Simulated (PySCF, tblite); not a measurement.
# C₈H₅F₃O: changes of charge

Wanted: changes of charge for C₈H₅F₃O (`O=Cc1cccc(C(F)(F)F)c1`).

Computed with tblite 0.8.0 and PySCF 2.14.0 and routines of our own; the level stands in each step. Atoms count from 0.

## (1) The system as given

17 atoms, charge 0, multiplicity 1; geometry from: start built from the parent or by distance geometry.

## (2) Geometry optimisation with GFN2-xTB

What the job is given:

```
{"job": {"kind": "relax", "xc": "GFN2-xTB", "basis": "xTB"}, "charge": 0, "multiplicity": 1}
O      3.768300    -0.240100     0.120200
C      2.672200    -0.821300     0.133200
C      1.405600    -0.133300     0.059000
C      1.352500     1.278900    -0.099600
C      0.126400     1.918200    -0.165800
C     -1.071300     1.190400    -0.146900
C     -1.039200    -0.199300    -0.004800
C     -2.315600    -0.984400     0.030400
F     -2.233700    -2.129800     0.781000
F     -2.707800    -1.405600    -1.212500
F     -3.387900    -0.293500     0.515500
C      0.191300    -0.868900     0.095200
H      2.629600    -1.924700     0.277600
H      2.288400     1.833800    -0.119000
H      0.095200     3.021100    -0.285000
H     -2.016500     1.722400    -0.198300
H      0.228600    -1.939900     0.200000
```

On the command line:

```sh
$ OMP_NUM_THREADS=1 python redox_run.py task.json out
```

This one command runs all jobs of the session in turn.

The log of the run:

```text
step      E/eV     max force
  0   -1031.67482    2.841
  1   -1031.76372    3.220
  2   -1031.82585    0.594
  3   -1031.83863    0.245
  4   -1031.84866    0.184
  5   -1031.85242    0.135
  6   -1031.85460    0.112
  7   -1031.85713    0.116
  8   -1031.85876    0.089
  9   -1031.85958    0.052
 10   -1031.85997    0.039
 11   -1031.86023    0.041
 12   -1031.86037    0.027
 13   -1031.86045    0.017
 14   -1031.86049    0.015
 15   -1031.86052    0.015
 16   -1031.86054    0.012
 17   -1031.86055    0.010
 18   -1031.86057    0.010
 19   -1031.86059    0.014
 20   -1031.86062    0.013
 21   -1031.86064    0.011
 22   -1031.86065    0.009
```

Along the way:

| step | energy from step 0 (eV) | largest force (eV/Å) |
| --- | --- | --- |
| 0 | 0.0000 | 2.8414 |
| 1 | -0.0889 | 3.2203 |
| 2 | -0.1510 | 0.5935 |
| 3 | -0.1638 | 0.2447 |
| 4 | -0.1738 | 0.1842 |
| 5 | -0.1776 | 0.1347 |
| 6 | -0.1798 | 0.1124 |
| 7 | -0.1823 | 0.1160 |
| 8 | -0.1839 | 0.0892 |
| 9 | -0.1848 | 0.0520 |
| 10 | -0.1852 | 0.0393 |
| 11 | -0.1854 | 0.0412 |
| 12 | -0.1856 | 0.0269 |
| 13 | -0.1856 | 0.0170 |
| 14 | -0.1857 | 0.0149 |
| 15 | -0.1857 | 0.0146 |
| 16 | -0.1857 | 0.0117 |
| 17 | -0.1857 | 0.0105 |
| 18 | -0.1858 | 0.0104 |
| 19 | -0.1858 | 0.0140 |
| 20 | -0.1858 | 0.0133 |
| 21 | -0.1858 | 0.0106 |
| 22 | -0.1858 | 0.0094 |

Distances of close pairs at the start and the end, largest changes first:

| bond | before (Å) | after (Å) | change (Å) |
| --- | --- | --- | --- |
| O0–C1 | 1.241 | 1.202 | -0.039 |
| C1–C2 | 1.443 | 1.475 | +0.031 |
| C4–H14 | 1.110 | 1.079 | -0.031 |
| C7–F8 | 1.372 | 1.341 | -0.031 |
| C2–C11 | 1.420 | 1.392 | -0.028 |
| C2–C3 | 1.422 | 1.395 | -0.027 |
| C7–F10 | 1.365 | 1.340 | -0.024 |
| C7–F9 | 1.370 | 1.347 | -0.022 |

The next job starts from the end point, and lists it.

## (3) Infrared spectrum with GFN2-xTB

What the job is given:

```
{"job": {"kind": "ir", "xc": "GFN2-xTB", "basis": "xTB"}, "charge": 0, "multiplicity": 1}
O      3.747748    -0.257594     0.114845
C      2.680501    -0.809224     0.149462
C      1.377021    -0.127202     0.049340
C      1.329803     1.260564    -0.087549
C      0.115058     1.913010    -0.178858
C     -1.066222     1.190307    -0.133711
C     -1.020209    -0.192138     0.007084
C     -2.301272    -0.981137     0.028424
F     -2.209957    -2.095023     0.769612
F     -2.663570    -1.380327    -1.206453
F     -3.335841    -0.280547     0.513873
C      0.192480    -0.857192     0.093820
H      2.601673    -1.907349     0.264205
H      2.262415     1.804286    -0.118401
H      0.081066     2.985976    -0.284659
H     -2.020873     1.689443    -0.201488
H      0.216183    -1.931792     0.200635
```

The log of the run:

```text
mode    cm-1     km/mol
  1       6.1      0.30
  2      77.0     11.01
  3     129.0      5.57
  4     130.5      2.05
  5     198.6      4.74
  6     225.6      3.12
  7     293.1      2.85
  8     306.1      4.26
  9     355.4      3.89
 10     396.3      0.15
 11     438.7      0.86
 12     453.4     10.05
 13     524.0      5.76
 14     578.2      1.30
 15     603.0     22.23
 16     637.1     33.42
 17     666.2     10.75
 18     736.6     15.74
 19     794.1     34.96
 20     878.6     17.70
 21     883.9      0.79
 22     913.2      0.09
 23     934.6      0.02
 24     934.9      0.01
 25     988.0      8.45
 26    1035.8    314.69
 27    1067.0    186.59
 28    1087.1    167.30
 29    1126.1      8.24
 30    1170.2    144.51
 31    1185.1     31.23
 32    1256.2     11.32
 33    1272.9     89.79
 34    1325.2      8.46
 35    1369.6     28.36
 36    1434.4      1.20
 37    1456.2     13.10
 38    1579.3     11.03
 39    1589.2     35.11
 40    1754.6    323.87
 41    2776.1    104.84
 42    3090.0      3.57
 43    3094.1      0.32
 44    3099.6      1.99
 45    3108.8     11.73
ZPE 286.863  H(298)-E 316.978  G(298)-E 190.198 kJ/mol  S 425.22 J/(mol K)
```

Which atoms move in the most intense modes:

| cm⁻¹ | km/mol | atoms |
| --- | --- | --- |
| 1036 | 314.7 | C7 73 %, F9 19 % |
| 1067 | 186.6 | C7 60 %, F8 17 % |
| 1087 | 167.3 | C7 42 %, F10 14 %, H16 11 % |
| 1170 | 144.5 | H16 39 %, C2 17 %, H15 14 %, C7 10 % |
| 1273 | 89.8 | C6 29 %, C7 24 %, C2 19 % |
| 1589 | 35.1 | C11 28 %, C4 24 %, C6 13 %, C3 11 % |
| 1755 | 323.9 | C1 59 %, O0 39 % |
| 2776 | 104.8 | H12 94 % |

## (4) Relaxing the molecule at PBE0-D3(BJ)/ma-def2-SVP

The job, as its differences from that of step 3:

```diff
@@ -1,2 +1,2 @@
-{"job": {"kind": "ir", "xc": "GFN2-xTB", "basis": "xTB"}, "charge": 0, "multiplicity": 1}
+{"job": {"xc": "PBE0", "basis": "ma-def2-SVP", "d3": "d3bj", "grid": 1, "kind": "geom"}, "charge": 0, "multiplicity": 1}
 O      3.747748    -0.257594     0.114845
```

The log of the run:

```text
step   0  E = -681.43334452  max force = 0.010099
step   1  E = -681.43448178  max force = 0.003692
step   2  E = -681.43458175  max force = 0.001952
step   3  E = -681.43437643  max force = 0.004446
step   4  E = -681.43458584  max force = 0.003663
step   5  E = -681.43451660  max force = 0.005729
step   6  E = -681.43467832  max force = 0.002853
step   7  E = -681.43469925  max force = 0.000518
step   8  E = -681.43466565  max force = 0.003873
step   9  E = -681.43470772  max force = 0.001346
step  10  E = -681.43469984  max force = 0.000993
step  11  E = -681.43471349  max force = 0.000714
step  12  E = -681.43472271  max force = 0.000191
optimisation converged
```

Wall time 6.9 min (1 thread of Arm Neoverse V1, shared host); peak memory 1.2 GiB.

Along the way: (the energy doesn't fall at every step)

| step | energy from step 0 (eV) | largest force component (eV/Å) |
| --- | --- | --- |
| 0 | 0.0000 | 0.5193 |
| 1 | -0.0309 | 0.1899 |
| 2 | -0.0337 | 0.1004 |
| 3 | -0.0281 | 0.2286 |
| 4 | -0.0338 | 0.1884 |
| 5 | -0.0319 | 0.2946 |
| 6 | -0.0363 | 0.1467 |
| 7 | -0.0369 | 0.0266 |
| 8 | -0.0359 | 0.1992 |
| 9 | -0.0371 | 0.0692 |
| 10 | -0.0369 | 0.0511 |
| 11 | -0.0373 | 0.0367 |
| 12 | -0.0375 | 0.0098 |

Distances of close pairs at the start and the end, largest changes first:

| bond | before (Å) | after (Å) | change (Å) |
| --- | --- | --- | --- |
| C4–H14 | 1.079 | 1.092 | +0.013 |
| C5–H15 | 1.079 | 1.092 | +0.013 |
| C3–H13 | 1.080 | 1.093 | +0.013 |
| C11–H16 | 1.080 | 1.093 | +0.012 |
| C1–H12 | 1.107 | 1.119 | +0.012 |
| C3–C4 | 1.382 | 1.391 | +0.009 |
| C4–C5 | 1.386 | 1.394 | +0.009 |
| C5–C6 | 1.390 | 1.397 | +0.007 |

The final coordinates are the input of the step that follows.

| at the end point | value |
| --- | --- |
| rotational constants (GHz, main isotopes) | 1.997, 0.536, 0.456 |
| dipole moment (D) | 1.45 |

## (5) Single point (C8H5F3O): wB97X-D3(BJ)/ma-def2-SVP

Geometry: PBE0-D3(BJ)/ma-def2-SVP.

What the job is given:

```
{"job": {"kind": "sp", "xc": "wB97X", "basis": "ma-def2-SVP", "d3": "d3bj", "grid": 2}, "charge": 0, "multiplicity": 1}
O      3.734215    -0.486775    -0.200523
C      2.639117    -0.975423    -0.076363
C      1.374710    -0.203545    -0.076099
C      1.393254     1.186387    -0.238413
C      0.200609     1.902045    -0.235488
C     -1.012386     1.234614    -0.069351
C     -1.031380    -0.153254     0.092915
C     -2.356949    -0.844543     0.264744
F     -2.219408    -2.161386     0.439541
F     -3.145907    -0.663016    -0.804249
F     -3.026302    -0.366504     1.323828
C      0.159360    -0.874140     0.089150
H      2.513994    -2.080163     0.050399
H      2.357582     1.684105    -0.365581
H      0.209589     2.986481    -0.362568
H     -1.950855     1.793880    -0.066033
H      0.144888    -1.959374     0.215378
```

The log of the run:

```text
coarse grid: 16136 points
cycle   1  E = -681.9164390158  dE =  2.747e+00  |g| = 1.182e+00  |ddm| = 1.162e+01
cycle   2  E = -681.8108656832  dE =  1.056e-01  |g| = 1.505e+00  |ddm| = 1.043e+01
cycle   3  E = -682.2037254701  dE = -3.929e-01  |g| = 1.531e-01  |ddm| = 7.877e+00
cycle   4  E = -682.2077138402  dE = -3.988e-03  |g| = 7.581e-02  |ddm| = 4.803e-01
cycle   5  E = -682.2088370259  dE = -1.123e-03  |g| = 1.607e-02  |ddm| = 5.007e-01
cycle   6  E = -682.2089051993  dE = -6.817e-05  |g| = 4.880e-03  |ddm| = 9.178e-02
cycle   7  E = -682.2089156286  dE = -1.043e-05  |g| = 2.069e-03  |ddm| = 6.235e-02
cycle   8  E = -682.2089176217  dE = -1.993e-06  |g| = 7.447e-04  |ddm| = 2.482e-02
final grid: 162544 points
cycle   9  E = -682.3130589209  dE = -3.433e-05  |g| = 6.818e-03  |ddm| = 1.516e-01
cycle  10  E = -682.3130552517  dE =  3.669e-06  |g| = 8.362e-03  |ddm| = 4.864e-02
cycle  11  E = -682.3130672563  dE = -1.200e-05  |g| = 7.285e-04  |ddm| = 2.944e-02
cycle  12  E = -682.3130673500  dE = -9.374e-08  |g| = 2.834e-04  |ddm| = 2.384e-03
cycle  13  E = -682.3130673683  dE = -1.830e-08  |g| = 7.595e-05  |ddm| = 1.543e-03
cycle  14  E = -682.3130673702  dE = -1.880e-09  |g| = 2.158e-05  |ddm| = 2.956e-04
converged SCF energy = -682.3130673702
```

Wall time 36 s (1 thread of Arm Neoverse V1, shared host); peak memory 1.1 GiB.

Orbitals, density, ELF and potential are computed afterwards from the orbital file.

Frontier orbitals at wB97X/ma-def2-SVP, with the share of their density that lies nearest to each atom:

| orbital | energy (eV) | lies on |
| --- | --- | --- |
| HOMO | -10.53 | C2, C5 about 26 % each; C3, C6 about 10 % each; O0 10 % |
| LUMO | -0.44 | C1, C5 about 17 % each; O0 15 %; C2, C3 about 12 % each |

ELF in a plane through or near 15 of the atoms.

Ten even steps from ' ' (0.00) to '@' (1.00):
```
                                                        
                                                        
                        ....                            
                      **@@@@%%..                        
                      %%@@@@@@::    ::                  
              ++==    ==@@@@##..::%%@@@@::              
            ++@@@@%%--++::==****%%@@@@@@**              
            ::@@@@@@++****::@@::--@@@@##..              
              ==%%##----++::====++++..                  
      ::++##**    ==@@@@--  ::****==..                  
      ==%%%%##++==%%..**%%++%%**::@@++..==              
    ..**%%##==**::##%%++##%%..##--**::::--              
      ++%%%%++==--##--  **@@@@++  --####++              
      ..--..  %%@@@@##  %%@@@@**..%%**==%%==            
              @@@@@@%%  ++@@@@::..**####**--            
              ##@@@@--    ----    ....::..              
                                                        
                                                        
                                                        
                                                        
```
The map spans 12.6 Å across and 11.2 Å up, centred on the molecule. Atoms in the plane (x, y in Å): O0 (-3.7, -0.7), C1 (-2.6, -1.1), C2 (-1.4, -0.3), C3 (-1.5, 1.1), C4 (-0.3, 1.9), C5 (0.9, 1.3), C6 (1.0, -0.1), C7 (2.4, -0.7), F8 (2.4, -2.0), C11 (-0.1, -0.9), H12 (-2.4, -2.2), H13 (-2.5, 1.6), H14 (-0.4, 3.0), H15 (1.8, 1.9), H16 (0.0, -2.0).

log10 of the density (e/Å³) in the same plane.

Ten even steps from ' ' (-4.0) to '@' (1.4):
```
                                                        
                          ..                            
                    ..::::::::..                        
                  ..::--==++==--::....                  
            ....::::--++**##++==------::..              
          ..::--======**####**++++++++==--..            
        ..::--++********##@@########**++==::            
      ....::==**##########%%##%%%%##**++==::..          
    ..::--====++**##@@%%##**######**++====----::        
    ::==++++**++++**####******######**++++++==--..      
  ..--++##%%%%######%%@@######%%%%########**++--::      
  ..--++##%%@@%%@@########@@%%##**##%%@@##++==--::      
  ..--==****####%%##**++######**++**%%%%##++--::..      
    ..--====++**####**++**####**++##@@@@##++--::        
      ..::--==++****++====++++==++**####**==--..        
          ..::======--------------====++==--..          
            ..::::::::............::::::::..            
                                                        
                                                        
                                                        
```
The map spans 12.6 Å across and 11.2 Å up, centred on the molecule. Atoms in the plane (x, y in Å): O0 (-3.7, -0.7), C1 (-2.6, -1.1), C2 (-1.4, -0.3), C3 (-1.5, 1.1), C4 (-0.3, 1.9), C5 (0.9, 1.3), C6 (1.0, -0.1), C7 (2.4, -0.7), F8 (2.4, -2.0), C11 (-0.1, -0.9), H12 (-2.4, -2.2), H13 (-2.5, 1.6), H14 (-0.4, 3.0), H15 (1.8, 1.9), H16 (0.0, -2.0).

On the surface of density 0.002 e/bohr³ the electrostatic potential runs from -1.47 V near O0 to 1.39 V near H16.

## (6) Single point (C₈H₅F₃O− (doublet)): wB97X-D3(BJ)/ma-def2-SVP

Geometry: PBE0-D3(BJ)/ma-def2-SVP, that of another charge or spin state.

The job, as its differences from that of step 5:

```diff
@@ -1,2 +1,2 @@
-{"job": {"kind": "sp", "xc": "wB97X", "basis": "ma-def2-SVP", "d3": "d3bj", "grid": 2}, "charge": 0, "multiplicity": 1}
+{"job": {"kind": "sp", "xc": "wB97X", "basis": "ma-def2-SVP", "d3": "d3bj", "grid": 2}, "charge": -1, "multiplicity": 2}
 O      3.734215    -0.486775    -0.200523
```

The log of the run:

```text
final grid: 162544 points
cycle   1  E = -682.3251447204  dE = -1.683e-02  |g| = 1.426e-01  |ddm| = 3.332e+00
cycle   2  E = -682.3295944913  dE = -4.450e-03  |g| = 1.157e-01  |ddm| = 1.383e+00
cycle   3  E = -682.3360676883  dE = -6.473e-03  |g| = 1.682e-02  |ddm| = 8.048e-01
cycle   4  E = -682.3362904402  dE = -2.228e-04  |g| = 7.472e-03  |ddm| = 6.261e-02
cycle   5  E = -682.3364351195  dE = -1.447e-04  |g| = 4.513e-03  |ddm| = 1.847e-01
cycle   6  E = -682.3364855331  dE = -5.041e-05  |g| = 2.288e-03  |ddm| = 6.038e-02
cycle   7  E = -682.3365020221  dE = -1.649e-05  |g| = 1.407e-03  |ddm| = 3.070e-02
cycle   8  E = -682.3365084623  dE = -6.440e-06  |g| = 6.999e-04  |ddm| = 1.155e-02
cycle   9  E = -682.3365101929  dE = -1.731e-06  |g| = 3.747e-04  |ddm| = 6.489e-03
cycle  10  E = -682.3365107047  dE = -5.118e-07  |g| = 2.245e-04  |ddm| = 4.724e-03
cycle  11  E = -682.3365109166  dE = -2.118e-07  |g| = 1.125e-04  |ddm| = 5.885e-03
cycle  12  E = -682.3365109606  dE = -4.401e-08  |g| = 6.395e-05  |ddm| = 2.257e-03
cycle  13  E = -682.3365109790  dE = -1.843e-08  |g| = 4.204e-05  |ddm| = 1.628e-03
cycle  14  E = -682.3365109868  dE = -7.796e-09  |g| = 3.370e-05  |ddm| = 3.710e-04
converged SCF energy = -682.3365109868
```

Wall time 56 s (1 thread of Arm Neoverse V1, shared host); peak memory 1.4 GiB.

## (7) Relaxing the molecule with GFN2-xTB

This step treats C8H5F3O− (doublet), labelled `[O-][CH]c1cccc(C(F)(F)F)c1` (the label fixes atoms and charge, not where charge and spin sit).

What the job is given:

```
{"job": {"kind": "relax", "xc": "GFN2-xTB", "basis": "xTB"}, "charge": -1, "multiplicity": 2}
O      3.750500    -0.492900    -0.205800
C      2.628400    -0.966800    -0.099400
C      1.392200    -0.211200    -0.072900
C      1.390800     1.201000    -0.259000
C      0.197400     1.898200    -0.224200
C     -1.023400     1.232900    -0.078100
C     -1.031000    -0.147400     0.081900
C     -2.345500    -0.835500     0.269800
F     -2.210400    -2.168200     0.438300
F     -3.155300    -0.665700    -0.798900
F     -3.033200    -0.370500     1.317000
C      0.150900    -0.880900     0.089000
H      2.502800    -2.077800     0.067000
H      2.365000     1.682200    -0.374500
H      0.202100     3.003400    -0.362100
H     -1.957200     1.795800    -0.045000
H      0.146100    -1.953200     0.218400
```

The log of the run:

```text
step      E/eV     max force
  0   -1037.66974    2.557
  1   -1037.74332    1.973
  2   -1037.79486    0.343
  3   -1037.80486    0.231
  4   -1037.81099    0.201
  5   -1037.81267    0.144
  6   -1037.81372    0.110
  7   -1037.81469    0.098
  8   -1037.81523    0.058
  9   -1037.81546    0.031
 10   -1037.81560    0.033
 11   -1037.81569    0.026
 12   -1037.81576    0.018
 13   -1037.81582    0.019
 14   -1037.81587    0.024
 15   -1037.81591    0.024
 16   -1037.81596    0.019
 17   -1037.81599    0.012
 18   -1037.81601    0.013
 19   -1037.81604    0.014
 20   -1037.81606    0.014
 21   -1037.81608    0.009
```

The steps of the relaxation:

| step | energy from step 0 (eV) | largest force (eV/Å) |
| --- | --- | --- |
| 0 | 0.0000 | 2.5570 |
| 1 | -0.0736 | 1.9726 |
| 2 | -0.1251 | 0.3432 |
| 3 | -0.1351 | 0.2312 |
| 4 | -0.1412 | 0.2008 |
| 5 | -0.1429 | 0.1435 |
| 6 | -0.1440 | 0.1104 |
| 7 | -0.1449 | 0.0979 |
| 8 | -0.1455 | 0.0579 |
| 9 | -0.1457 | 0.0313 |
| 10 | -0.1459 | 0.0330 |
| 11 | -0.1459 | 0.0261 |
| 12 | -0.1460 | 0.0178 |
| 13 | -0.1461 | 0.0188 |
| 14 | -0.1461 | 0.0240 |
| 15 | -0.1462 | 0.0241 |
| 16 | -0.1462 | 0.0188 |
| 17 | -0.1463 | 0.0124 |
| 18 | -0.1463 | 0.0132 |
| 19 | -0.1463 | 0.0139 |
| 20 | -0.1463 | 0.0140 |
| 21 | -0.1463 | 0.0093 |

Close pairs (by a distance rule), those that changed most:

| bond | before (Å) | after (Å) | change (Å) |
| --- | --- | --- | --- |
| C1–C2 | 1.449 | 1.411 | -0.038 |
| C4–H14 | 1.114 | 1.084 | -0.030 |
| O0–C1 | 1.223 | 1.252 | +0.029 |
| C7–F10 | 1.336 | 1.362 | +0.026 |
| C5–C6 | 1.390 | 1.410 | +0.020 |
| C6–C11 | 1.391 | 1.372 | -0.019 |
| C3–C4 | 1.383 | 1.364 | -0.019 |
| C1–H12 | 1.130 | 1.116 | -0.014 |

The end geometry stands in the next job.

## (8) Vibrational analysis with GFN2-xTB

What the job is given:

```
{"job": {"kind": "ir", "xc": "GFN2-xTB", "basis": "xTB"}, "charge": -1, "multiplicity": 2}
O      3.778609    -0.497056    -0.217588
C      2.620766    -0.952162    -0.080880
C      1.411288    -0.225291    -0.078417
C      1.382425     1.197926    -0.243023
C      0.209619     1.893873    -0.235178
C     -1.021255     1.244326    -0.066658
C     -1.009963    -0.156236     0.092682
C     -2.321873    -0.832606     0.262234
F     -2.258481    -2.167700     0.443587
F     -3.161885    -0.667211    -0.798020
F     -3.041271    -0.372243     1.323096
C      0.158928    -0.874525     0.086896
H      2.492334    -2.052455     0.057018
H      2.331476     1.696922    -0.374063
H      0.214168     2.970648    -0.360464
H     -1.954071     1.786771    -0.059637
H      0.139321    -1.949532     0.209882
```

The log of the run:

```text
mode    cm-1     km/mol
  1      15.5      0.72
  2      96.5      6.02
  3     127.5      4.68
  4     139.0      1.85
  5     219.4      2.74
  6     234.9      1.39
  7     298.7      3.20
  8     318.6      2.73
  9     352.8      2.20
 10     369.5      1.55
 11     434.4      9.59
 12     449.0     10.58
 13     517.5      5.29
 14     559.2      0.19
 15     599.1     25.01
 16     619.2      0.49
 17     626.4     34.54
 18     676.2     14.52
 19     724.3     23.63
 20     782.3     15.73
 21     814.7      3.99
 22     842.3      0.87
 23     872.4     53.55
 24     897.1      0.14
 25     958.8     30.85
 26     961.7    333.20
 27    1014.0    291.77
 28    1063.1     77.53
 29    1112.5     32.38
 30    1162.0     29.27
 31    1197.6    140.77
 32    1258.5     72.89
 33    1282.3    126.78
 34    1318.1     20.58
 35    1377.1     26.07
 36    1397.6     16.28
 37    1421.6      2.32
 38    1488.1     82.94
 39    1577.3    524.53
 40    1644.9    174.65
 41    2626.4    358.11
 42    3021.2    107.65
 43    3051.4     57.62
 44    3076.8     66.51
 45    3082.2     49.86
ZPE 279.206  H(298)-E 309.578  G(298)-E 182.012 kJ/mol  S 427.86 J/(mol K)
```

Which atoms move in the most intense modes:

| cm⁻¹ | km/mol | atoms |
| --- | --- | --- |
| 962 | 333.2 | C7 74 %, F10 10 %, F9 10 % |
| 1014 | 291.8 | C7 73 %, F8 12 % |
| 1198 | 140.8 | C7 24 %, H14 21 %, H16 17 % |
| 1282 | 126.8 | C2 36 %, C1 15 %, C6 12 % |
| 1577 | 524.5 | C1 35 %, C6 16 %, C11 13 %, O0 12 % |
| 1645 | 174.7 | C1 28 %, C3 14 %, C2 14 % |
| 2626 | 358.1 | H12 94 % |
| 3021 | 107.7 | H14 90 % |

## (9) Relaxing the molecule at PBE0-D3(BJ)/ma-def2-SVP

This step treats C8H5F3O− (doublet), labelled `[O-][CH]c1cccc(C(F)(F)F)c1` (the label fixes atoms and charge, not where charge and spin sit).

The job, as its differences from that of step 8:

```diff
@@ -1,2 +1,2 @@
-{"job": {"kind": "ir", "xc": "GFN2-xTB", "basis": "xTB"}, "charge": -1, "multiplicity": 2}
+{"job": {"xc": "PBE0", "basis": "ma-def2-SVP", "d3": "d3bj", "grid": 1, "kind": "geom"}, "charge": -1, "multiplicity": 2}
 O      3.778609    -0.497056    -0.217588
```

The log of the run:

```text
step   0  E = -681.46993424  max force = 0.012602
step   1  E = -681.47164472  max force = 0.005353
step   2  E = -681.47172470  max force = 0.000835
step   3  E = -681.47173481  max force = 0.001738
step   4  E = -681.47175036  max force = 0.000633
step   5  E = -681.47175483  max force = 0.000163
optimisation converged
```

Run time: 5.4 min. Hardware: 1 thread of Arm Neoverse V1, shared host; peak memory 1.4 GiB.

Relaxation path:

| step | energy from step 0 (eV) | largest force component (eV/Å) |
| --- | --- | --- |
| 0 | 0.0000 | 0.6480 |
| 1 | -0.0465 | 0.2753 |
| 2 | -0.0487 | 0.0429 |
| 3 | -0.0490 | 0.0894 |
| 4 | -0.0494 | 0.0326 |
| 5 | -0.0495 | 0.0084 |

Close pairs (by a distance rule), those that changed most:

| bond | before (Å) | after (Å) | change (Å) |
| --- | --- | --- | --- |
| C3–C4 | 1.364 | 1.384 | +0.020 |
| C1–C2 | 1.411 | 1.428 | +0.017 |
| C5–C6 | 1.410 | 1.426 | +0.016 |
| C3–H13 | 1.080 | 1.092 | +0.012 |
| C5–H15 | 1.079 | 1.091 | +0.012 |
| C11–H16 | 1.082 | 1.094 | +0.012 |
| C4–H14 | 1.084 | 1.096 | +0.012 |
| C6–C11 | 1.372 | 1.381 | +0.009 |

The next job starts from the end point, and lists it.

| at the end point | value |
| --- | --- |
| point group (found at 0.08 Å tolerance) | Cs |
| rotational constants (GHz, main isotopes) | 1.966, 0.531, 0.451 |
| ⟨S²⟩ | 0.769 |

(Continued in part 2 of 3.)
